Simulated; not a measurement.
**BeSnSb2: how the settings move a single-point run**

How sensitive is a single-point run of BeSnSb2 to its settings? A reference run comes first, then six runs with altered input. The cell is built on a prototype (ordering on wurtzite) and needn't be the phase found in nature.

Program: an electronic-structure code. Level of theory: reference: DFT, PBEsol, plane waves, PAW. These are calculated values, not measurements.

2 further runs of the same task are left out: 2 for a known fault of the program.

**1. The structure to begin with**

Symmetry: P3m1, No. 156, trigonal system. Conventional cell: a = 4.276 Å, b = 4.276 Å, c = 7.163 Å, α = 90.00°, β = 90.00°, γ = 120.00°. Be (site symmetry 3m) has 4 Sb at 2.51 to 2.57 Å as nearest neighbours. Sn (site symmetry 3m) is surrounded by 4 Sb at 2.80 to 2.82 Å. Sb (site symmetry 3m) has 1 Be at 2.57 Å and 3 Sn at 2.82 Å as nearest neighbours. Sb (site symmetry 3m) is surrounded by 3 Be at 2.51 Å and 1 Sn at 2.80 Å.

Coordinates:

```cif
data_structure
_symmetry_space_group_name_H-M 'P 1'
_symmetry_Int_Tables_number 1
_cell_length_a 4.2762
_cell_length_b 4.2762
_cell_length_c 7.1630
_cell_angle_alpha 90.000
_cell_angle_beta 90.000
_cell_angle_gamma 120.000
_cell_volume 113.44
loop_
_atom_site_label
_atom_site_type_symbol
_atom_site_fract_x
_atom_site_fract_y
_atom_site_fract_z
_atom_site_occupancy
Be1 Be 0.33333 0.66667 0.97590 1
Sn1 Sn 0.66667 0.33333 0.52474 1
Sb1 Sb 0.33333 0.66667 0.33418 1
Sb2 Sb 0.66667 0.33333 0.91518 1
```

**2. The reference run**

Input file input.yaml:

```yaml
crystal:
  lattice:
    - [4.2762319245, 0.0, 0.0]
    - [-2.1381159622, 3.7033254791, 0.0]
    - [0.0, 0.0, 7.1630085517]
  atoms:
    - { symbol: Be, position: [0.3333333333, 0.6666666667, -0.0240960662] }
    - { symbol: Sn, position: [0.6666666667, 0.3333333333, 0.5247372247] }
    - { symbol: Sb, position: [0.3333333333, 0.6666666667, 0.3341820262] }
    - { symbol: Sb, position: [0.6666666667, 0.3333333333, 0.9151768154] }
kpoints:
  mp_grid: { grid: [6, 6, 4] }
hamiltonian:
  xc: pbesol
scf:
  occupations: { method: fermi_dirac, width: 0.02 }
  n_extra_bands: 5
output:
  forces: true
  stress: true
  eigenvalues: true
```

Command:

```
dft run input.yaml --threads 4 --pin off --max-ram 3686MiB --backend cpu --events-out ev --progress --plain --runs-dir out
```

The main lines of its log:

```text
[...]
Basis set: ecut = 420 eV, 2225 PW (Γ), exchange–correlation on 60×60×96 points (8 copies of the dense FFT grid, shifted against one another)
[...]
k-points: 24 of 144 (time reversal used)
[...]
SCF iter   1: F=—  HF=-18855.867073 eV  |F-HF|=—  |Δ(HF+E_count)|=         —  Δρ=3.44e-3  dr2=6.17e-2  ethr=1.77e-3  ⟨swp⟩=7.9  Hψ=3296  notcnv=0
preconditioner: auto → LDOS  [insulator: Δε(μ)=0.150 eV  Ē_g=7.584 eV  σ=0.020 eV  W_gap=0.83  n_scr=22 (ndim 8)  ℏωp=13.9 eV  f_vac=0.032  D(μ)=0.58/eV (n_scr^D=2)  ε∞_Penn≈4.4  β→1.0]
SCF iter   2: F=—  HF=-18855.864959 eV  |F-HF|=—  |Δ(HF+E_count)|=   2.11e-3  Δρ=3.73e-3  dr2=7.57e-2  ethr=1.34e-4  ⟨swp⟩=3.3  Hψ=1514  notcnv=0  defer=17
[...]
SCF iter   6: F=—  HF=-18855.847403 eV  |F-HF|=—  |Δ(HF+E_count)|=   5.61e-7  Δρ=1.31e-5  dr2=3.41e-7  ethr=6.07e-9  ⟨swp⟩=2.0  Hψ=1087  notcnv=0  defer=17
SCF iter   7: F=-18855.847403 eV  HF=-18855.847403 eV  |F-HF|=6.11e-9  |Δ(HF+E_count)|=   3.06e-8  Δρ=3.37e-6  dr2=1.66e-8  ethr=2.17e-10  ⟨swp⟩=9.5  Hψ=3237  notcnv=0
[...]
SCF converged after 7 iterations
Free energy (F): -18855.847403 eV
[...]
E sigma→0 (E₀):  -18855.846928 eV
[...]
Fermi energy:    7.680779 eV
[...]
  P = ⅓ Tr σ = -1.0642 GPa (-10.642 kbar)
[...]
```

Wall time 4 s (4 threads of Arm Neoverse N1, shared host); peak memory 0.4 GiB.

**3. Variant: preconditioner resta**

Changes to input.yaml since step 2:

```diff
@@ -17,2 +17,3 @@
   n_extra_bands: 5
+  mixing: { preconditioner: resta }
 output:
```

Command:

```
dft run input.yaml --threads 4 --pin off --max-ram 3686MiB --backend cpu --events-out ev --progress --plain --runs-dir out
```

Standard output (excerpt; [...] marks lines left out):

```text
Warning: RAYON_NUM_THREADS=4 ignored (pool sized by the plan → 4); use --threads N
scf.n_extra_bands = 5 over 23 filled bands (N_el = 46.0): the run solves 28 bands
[...]
Pseudopotentials: kind: paw
Pseudopotential: Be, paw, valence charge 2, recommended cutoff 420 eV (normal), Be.paw
Pseudopotential: Sn, paw, valence charge 14, recommended cutoff 420 eV (normal), Sn.paw
Pseudopotential: Sb, paw, valence charge 15, recommended cutoff 420 eV (normal), Sb.paw
Functional definition: PBEsol
[...]
Crystal: 4 atoms, lattice volume = 113.435 Å³
Basis set: ecut = 420 eV, 2225 PW (Γ), exchange–correlation on 60×60×96 points (8 copies of the dense FFT grid, shifted against one another)
Bands: 28, of which v1, the nominal top of the filled ones, is band 23 counted from 1 (22 counted from 0)
Symmetry: 6 space group operations
Space group: P3m1 (ITA 156), of the structure as read, at distance tolerance 4.8e-5 Å
k-points: 24 of 144 (time reversal used)
[...]
SCF iter   1: F=—  HF=-18855.867073 eV  |F-HF|=—  |Δ(HF+E_count)|=         —  Δρ=3.44e-3  dr2=6.17e-2  ethr=1.77e-3  ⟨swp⟩=7.9  Hψ=3296  notcnv=0
[...]
SCF iter   7: F=-18855.847403 eV  HF=-18855.847403 eV  |F-HF|=2.71e-8  |Δ(HF+E_count)|=   4.44e-7  Δρ=7.72e-6  dr2=9.40e-8  ethr=2.17e-10  ⟨swp⟩=10.0  Hψ=3313  notcnv=0
[...]
SCF converged after 7 iterations
Free energy (F): -18855.847403 eV
[...]
E sigma→0 (E₀):  -18855.846928 eV
Entropy (-TS):   -0.000950 eV (-0.238 meV/atom)
Fermi energy:    7.680811 eV
[...]
--- Forces (eV/Å), atoms counted from 1 ---
  atom   1  Be     0.00000000     0.00000000    -0.00797207
  atom   2  Sn     0.00000000    -0.00000000     0.00979880
  atom   3  Sb    -0.00000000     0.00000000    -0.15374486
  atom   4  Sb     0.00000000     0.00000000     0.15192538
[...]
--- Stress (GPa, compression-positive) ---
       -1.009080       0.000000       0.000000
       -0.000000      -1.009080      -0.000000
       -0.000000       0.000000      -1.174703
  P = ⅓ Tr σ = -1.0643 GPa (-10.643 kbar)
--- Band table (eV; the first three rows and the last of 24) ---
[...]
```

Wall time 3.8 s (4 threads of Arm Neoverse N1, shared host); peak memory 0.39 GiB.

Energy and cycle count are those of the reference, so the change (mixing) left the result and the number of cycles as they were.

**4. Variant: occupations.method gaussian, occupations.width 0.5**

Changes to input.yaml since step 2:

```diff
@@ -15,3 +15,3 @@
 scf:
-  occupations: { method: fermi_dirac, width: 0.02 }
+  occupations: { method: gaussian, width: 0.5 }
   n_extra_bands: 5
```

Command:

```
dft run input.yaml --threads 4 --pin off --max-ram 3686MiB --backend cpu --events-out ev --progress --plain --runs-dir out
```

Standard output (excerpt; [...] marks lines left out):

```text
Warning: RAYON_NUM_THREADS=4 ignored (pool sized by the plan → 4); use --threads N
scf.n_extra_bands = 5 over 23 filled bands (N_el = 46.0): the run solves 28 bands
[...]
[... 5 set-up lines as earlier in the session ...]
[...]
Crystal: 4 atoms, lattice volume = 113.435 Å³
Basis set: ecut = 420 eV, 2225 PW (Γ), exchange–correlation on 60×60×96 points (8 copies of the dense FFT grid, shifted against one another)
Bands: 28, of which v1, the nominal top of the filled ones, is band 23 counted from 1 (22 counted from 0)
[... 2 set-up lines as earlier in the session ...]
k-points: 24 of 144 (time reversal used)
[...]
SCF iter   1: F=—  HF=-18855.901733 eV  |F-HF|=—  |Δ(HF+E_count)|=         —  Δρ=3.48e-3  dr2=5.00e-2  ethr=1.77e-3  ⟨swp⟩=6.1  Hψ=2889  notcnv=0
[...]
SCF iter   7: F=-18855.886518 eV  HF=-18855.886518 eV  |F-HF|=8.62e-10  |Δ(HF+E_count)|=   1.33e-8  Δρ=1.95e-6  dr2=4.75e-9  ethr=2.17e-10  ⟨swp⟩=7.0  Hψ=3130  notcnv=0
[...]
SCF converged after 7 iterations
Free energy (F): -18855.886518 eV
[...]
E sigma→0 (E₀):  -18855.845000 eV
Entropy (-TS):   -0.083037 eV (-20.759 meV/atom)
Fermi energy:    7.641605 eV
[...]
--- Forces (eV/Å), atoms counted from 1 ---
  atom   1  Be     0.00000000    -0.00000000     0.06327999
  atom   2  Sn     0.00000000     0.00000000    -0.01719757
  atom   3  Sb    -0.00000000     0.00000000    -0.21917299
  atom   4  Sb     0.00000000    -0.00000000     0.17308336
[...]
--- Stress (GPa, compression-positive) ---
       -1.083316      -0.000000       0.000000
        0.000000      -1.083316      -0.000000
        0.000000       0.000000      -0.860676
  P = ⅓ Tr σ = -1.0091 GPa (-10.091 kbar)
--- Band table (eV; the first three rows and the last of 24) ---
[...]
```

It took 3.8 s on 4 threads of Arm Neoverse N1, shared host; peak memory 0.4 GiB.

Changing the smearing moves the energy by +0.5 meV/atom (σ→0 values), and the largest force goes from 0.15 to 0.22 eV/Å.

**5. Variant: xc_grid 3**

Changes to input.yaml since step 2:

```diff
@@ -21 +21,3 @@
   eigenvalues: true
+basis:
+  xc_grid: 3
```

Command:

```
dft run input.yaml --threads 4 --pin off --max-ram 3686MiB --backend cpu --events-out ev --progress --plain --runs-dir out
```

Standard output (excerpt; [...] marks lines left out):

```text
Warning: RAYON_NUM_THREADS=4 ignored (pool sized by the plan → 4); use --threads N
scf.n_extra_bands = 5 over 23 filled bands (N_el = 46.0): the run solves 28 bands
[...]
[... 5 set-up lines as earlier in the session ...]
[...]
Crystal: 4 atoms, lattice volume = 113.435 Å³
Basis set: ecut = 420 eV, 2225 PW (Γ), exchange–correlation on 90×90×144 points (27 copies of the dense FFT grid, shifted against one another)
Bands: 28, of which v1, the nominal top of the filled ones, is band 23 counted from 1 (22 counted from 0)
[... 2 set-up lines as earlier in the session ...]
k-points: 24 of 144 (time reversal used)
[...]
SCF iter   1: F=—  HF=-18855.867082 eV  |F-HF|=—  |Δ(HF+E_count)|=         —  Δρ=3.44e-3  dr2=6.17e-2  ethr=1.77e-3  ⟨swp⟩=7.9  Hψ=3296  notcnv=0
[...]
SCF iter   7: F=-18855.847405 eV  HF=-18855.847405 eV  |F-HF|=6.04e-9  |Δ(HF+E_count)|=   3.07e-8  Δρ=3.36e-6  dr2=1.66e-8  ethr=2.17e-10  ⟨swp⟩=9.5  Hψ=3236  notcnv=0
[...]
SCF converged after 7 iterations
Free energy (F): -18855.847405 eV
[...]
E sigma→0 (E₀):  -18855.846930 eV
Entropy (-TS):   -0.000950 eV (-0.237 meV/atom)
Fermi energy:    7.680779 eV
[...]
--- Forces (eV/Å), atoms counted from 1 ---
  atom   1  Be     0.00000000    -0.00000000    -0.00793804
  atom   2  Sn     0.00000000    -0.00000000     0.00973922
  atom   3  Sb     0.00000000     0.00000000    -0.15367832
  atom   4  Sb    -0.00000000    -0.00000000     0.15190058
[...]
--- Stress (GPa, compression-positive) ---
       -1.008959       0.000000       0.000000
        0.000000      -1.008959      -0.000000
        0.000000      -0.000000      -1.174768
  P = ⅓ Tr σ = -1.0642 GPa (-10.642 kbar)
--- Band table (eV; the first three rows and the last of 24) ---
[...]
```

It took 4.1 s on 4 threads of Arm Neoverse N1, shared host; peak memory 0.42 GiB.

Changing the numerical grids hardly moves the energy: 0.0 meV/atom.

**6. Changed: mp_grid.shift [0.5, 0.5, 0.5]**

Changes to input.yaml since step 2:

```diff
@@ -11,3 +11,3 @@
 kpoints:
-  mp_grid: { grid: [6, 6, 4] }
+  mp_grid: { grid: [6, 6, 4], shift: [0.5, 0.5, 0.5] }
 hamiltonian:
```

Command:

```
dft run input.yaml --threads 4 --pin off --max-ram 3686MiB --backend cpu --events-out ev --progress --plain --runs-dir out
```

Standard output (excerpt; [...] marks lines left out):

```text
Warning: crystal.symmetry: narrowed to the stabiliser of the k-point mesh — unitary ops 6 → 2; excluded 4 operations that carry a point of the 6×6×4 mesh (shift [0.5, 0.5, 0.5]) off the mesh (the run samples exactly the mesh kpoints.mp_grid names, as under crystal.symmetry.detect: false, [...]
Warning: RAYON_NUM_THREADS=4 ignored (pool sized by the plan → 4); use --threads N
scf.n_extra_bands = 5 over 23 filled bands (N_el = 46.0): the run solves 28 bands
[...]
[... 5 set-up lines as earlier in the session ...]
[...]
Crystal: 4 atoms, lattice volume = 113.435 Å³
Basis set: ecut = 420 eV, 2225 PW (Γ), exchange–correlation on 60×60×96 points (8 copies of the dense FFT grid, shifted against one another)
Bands: 28, of which v1, the nominal top of the filled ones, is band 23 counted from 1 (22 counted from 0)
Symmetry: 2 space group operations
k-points: 42 of 144 (time reversal used)
[...]
SCF iter   1: F=—  HF=-18855.889520 eV  |F-HF|=—  |Δ(HF+E_count)|=         —  Δρ=3.55e-3  dr2=6.73e-2  ethr=1.77e-3  ⟨swp⟩=7.9  Hψ=5769  notcnv=0
[...]
SCF iter   7: F=-18855.868491 eV  HF=-18855.868491 eV  |F-HF|=2.82e-9  |Δ(HF+E_count)|=   2.78e-7  Δρ=7.85e-6  dr2=6.42e-8  ethr=2.17e-10  ⟨swp⟩=8.9  Hψ=6176  notcnv=0
[...]
SCF converged after 7 iterations
Free energy (F): -18855.868491 eV
[...]
E sigma→0 (E₀):  -18855.868084 eV
Entropy (-TS):   -0.000815 eV (-0.204 meV/atom)
Fermi energy:    7.688944 eV
[...]
--- Forces (eV/Å), atoms counted from 1 ---
  atom   1  Be     0.04225187    -0.02439413    -0.00452780
  atom   2  Sn     0.00292753    -0.00169021     0.02671941
  atom   3  Sb     0.00143931    -0.00083099    -0.17359013
  atom   4  Sb    -0.04661960     0.02691584     0.15140787
[...]
--- Stress (GPa, compression-positive) ---
       -1.289510       0.152625      -0.002064
        0.152625      -1.113274       0.001192
       -0.002063       0.001191      -1.010656
  P = ⅓ Tr σ = -1.1378 GPa (-11.378 kbar)
--- Band table (eV; the first three rows and the last of 42) ---
[...]
```

It took 6.8 s on 4 threads of Arm Neoverse N1, shared host; peak memory 0.43 GiB.

Changing the k-point mesh moves the energy by -5.3 meV/atom. Sampling errors of the energy have no fixed sign. Cost: 6.8 s against 4 s.

**7. Changing settings: mp_grid.grid [4, 4, 4]**

Changes to input.yaml since step 2:

```diff
@@ -11,3 +11,3 @@
 kpoints:
-  mp_grid: { grid: [6, 6, 4] }
+  mp_grid: { grid: [4, 4, 4] }
 hamiltonian:
```

Command:

```
dft run input.yaml --threads 4 --pin off --max-ram 3686MiB --backend cpu --events-out ev --progress --plain --runs-dir out
```

Standard output (excerpt; [...] marks lines left out):

```text
Warning: RAYON_NUM_THREADS=4 ignored (pool sized by the plan → 4); use --threads N
scf.n_extra_bands = 5 over 23 filled bands (N_el = 46.0): the run solves 28 bands
[...]
[... 5 set-up lines as earlier in the session ...]
[...]
Crystal: 4 atoms, lattice volume = 113.435 Å³
Basis set: ecut = 420 eV, 2225 PW (Γ), exchange–correlation on 60×60×96 points (8 copies of the dense FFT grid, shifted against one another)
Bands: 28, of which v1, the nominal top of the filled ones, is band 23 counted from 1 (22 counted from 0)
[... 2 set-up lines as earlier in the session ...]
k-points: 13 of 64 (time reversal used)
[...]
SCF iter   1: F=—  HF=-18855.739782 eV  |F-HF|=—  |Δ(HF+E_count)|=         —  Δρ=3.37e-3  dr2=5.39e-2  ethr=1.77e-3  ⟨swp⟩=7.8  Hψ=1776  notcnv=0
[...]
SCF iter   7: F=-18855.723043 eV  HF=-18855.723043 eV  |F-HF|=2.14e-8  |Δ(HF+E_count)|=   5.77e-8  Δρ=5.09e-6  dr2=3.87e-8  ethr=2.17e-10  ⟨swp⟩=9.2  Hψ=1666  notcnv=0
[...]
SCF converged after 7 iterations
Free energy (F): -18855.723043 eV
[...]
E sigma→0 (E₀):  -18855.722097 eV
Entropy (-TS):   -0.001892 eV (-0.473 meV/atom)
Fermi energy:    7.854125 eV
[...]
--- Forces (eV/Å), atoms counted from 1 ---
  atom   1  Be     0.00000000     0.00000000     0.01753437
  atom   2  Sn     0.00000000    -0.00000000    -0.03495299
  atom   3  Sb     0.00000000    -0.00000000    -0.16100775
  atom   4  Sb     0.00000000     0.00000000     0.17846242
[...]
--- Stress (GPa, compression-positive) ---
       -0.529576       0.000000       0.000000
        0.000000      -0.529576      -0.000000
        0.000000      -0.000000      -1.308180
  P = ⅓ Tr σ = -0.7891 GPa (-7.891 kbar)
--- Band table (eV; the first three rows and the last of 13) ---
[...]
```

Wall time 2.4 s (4 threads of Arm Neoverse N1, shared host); peak memory 0.38 GiB.

Changing the k-point mesh moves the energy by +31.1 meV/atom, and the largest force goes from 0.15 to 0.18 eV/Å. The energy is not variational in the mesh, so the sign tells nothing. Cost: 2.4 s against 4 s.

**8. Changing settings: ecutrho_ratio 12**

Changes to input.yaml since step 2:

```diff
@@ -17,2 +17,3 @@
   n_extra_bands: 5
+  max_iter: 87
 output:
@@ -21 +22,3 @@
   eigenvalues: true
+basis:
+  ecutrho_ratio: 12
```

Command:

```
dft run input.yaml --threads 4 --pin off --max-ram 3686MiB --backend cpu --events-out ev --progress --plain --runs-dir out
```

Standard output (excerpt; [...] marks lines left out):

```text
Warning: RAYON_NUM_THREADS=4 ignored (pool sized by the plan → 4); use --threads N
scf.n_extra_bands = 5 over 23 filled bands (N_el = 46.0): the run solves 28 bands
[...]
[... 5 set-up lines as earlier in the session ...]
[...]
Crystal: 4 atoms, lattice volume = 113.435 Å³
Basis set: ecut = 420 eV, 2225 PW (Γ), exchange–correlation on 100×100×180 points (8 copies of the dense FFT grid, shifted against one another)
Bands: 28, of which v1, the nominal top of the filled ones, is band 23 counted from 1 (22 counted from 0)
[... 2 set-up lines as earlier in the session ...]
k-points: 24 of 144 (time reversal used)
[...]
SCF iter   1: F=—  HF=-18855.867108 eV  |F-HF|=—  |Δ(HF+E_count)|=         —  Δρ=3.45e-3  dr2=6.18e-2  ethr=1.77e-3  ⟨swp⟩=7.8  Hψ=3271  notcnv=0
[...]
SCF iter   7: F=-18855.847405 eV  HF=-18855.847405 eV  |F-HF|=6.17e-9  |Δ(HF+E_count)|=   3.11e-8  Δρ=3.39e-6  dr2=1.69e-8  ethr=2.17e-10  ⟨swp⟩=9.5  Hψ=3244  notcnv=0
[...]
SCF converged after 7 iterations
Free energy (F): -18855.847405 eV
[...]
E sigma→0 (E₀):  -18855.846930 eV
Entropy (-TS):   -0.000950 eV (-0.237 meV/atom)
Fermi energy:    7.680779 eV
[...]
--- Forces (eV/Å), atoms counted from 1 ---
  atom   1  Be     0.00000000     0.00000000    -0.00793770
  atom   2  Sn     0.00000000    -0.00000000     0.00973915
  atom   3  Sb    -0.00000000    -0.00000000    -0.15367770
  atom   4  Sb     0.00000000     0.00000000     0.15190069
[...]
--- Stress (GPa, compression-positive) ---
       -1.008957       0.000000       0.000000
        0.000000      -1.008957       0.000000
        0.000000      -0.000000      -1.174770
  P = ⅓ Tr σ = -1.0642 GPa (-10.642 kbar)
--- Band table (eV; the first three rows and the last of 24) ---
[...]
```

It took 4.5 s on 4 threads of Arm Neoverse N1, shared host; peak memory 0.57 GiB.

Changing the numerical grids hardly moves the energy: 0.0 meV/atom.

**9. Side by side**

| run | ending | energy change | pressure (GPa) | gap (eV) | force (eV/Å) | cycles | time |
| --- | --- | --- | --- | --- | --- | --- | --- |
| reference | converged | 0 | -1.1 | 0.00 | 0.15 | 7 | 4 s |
| 1: preconditioner resta | converged | 0.0 meV/atom | -1.1 | 0.00 | 0.15 | 7 | 3.8 s |
| 2: occupations.method gaussian, occupations.width 0.5 | converged | +0.5 meV/atom (σ→0) | -1.0 | 0.00 | 0.22 | 7 | 3.8 s |
| 3: xc_grid 3 | converged | 0.0 meV/atom | -1.1 | 0.00 | 0.15 | 7 | 4.1 s |
| 4: mp_grid.shift [0.5, 0.5, 0.5] | converged | -5.3 meV/atom | -1.1 | 0.00 | 0.17 | 7 | 6.8 s |
| 5: mp_grid.grid [4, 4, 4] | converged | +31.1 meV/atom | -0.8 | 0.00 | 0.18 | 7 | 2.4 s |
| 6: ecutrho_ratio 12 | converged | 0.0 meV/atom | -1.1 | 0.00 | 0.15 | 7 | 4.5 s |

Residual by cycle in the longest SCF loop of each run; runs are numbered as in the table. The quantity is the density residual dr2, in eV.

| cycle | reference | run 1 | run 2 | run 3 | run 4 | run 5 | run 6 |
| --- | --- | --- | --- | --- | --- | --- | --- |
| 1 | 0.0617 | 0.0617 | 0.05 | 0.0617 | 0.0673 | 0.0539 | 0.0618 |
| 2 | 0.0757 | 0.0122 | 0.0728 | 0.0757 | 0.0581 | 0.0411 | 0.0758 |
| 3 | 0.00403 | 8.4e-4 | 0.00659 | 0.00403 | 0.00596 | 0.00422 | 0.00407 |
| 4 | 8.1e-5 | 1.7e-4 | 4.4e-5 | 8.1e-5 | 3.4e-4 | 1.6e-4 | 8.1e-5 |
| 5 | 2.8e-6 | 9.7e-6 | 1.5e-6 | 2.8e-6 | 2.2e-5 | 4.8e-6 | 2.8e-6 |
| 6 | 3.4e-7 | 7.0e-7 | 1.3e-7 | 3.4e-7 | 1.4e-6 | 5.5e-7 | 3.4e-7 |
| 7 | 1.7e-8 | 9.4e-8 | 4.8e-9 | 1.7e-8 | 6.4e-8 | 3.9e-8 | 1.7e-8 |

**Reading.** Of the variants the dearest is «mp_grid.shift [0.5, 0.5, 0.5]» (6.8 s), the cheapest «mp_grid.grid [4, 4, 4]» (2.4 s), on a shared host.
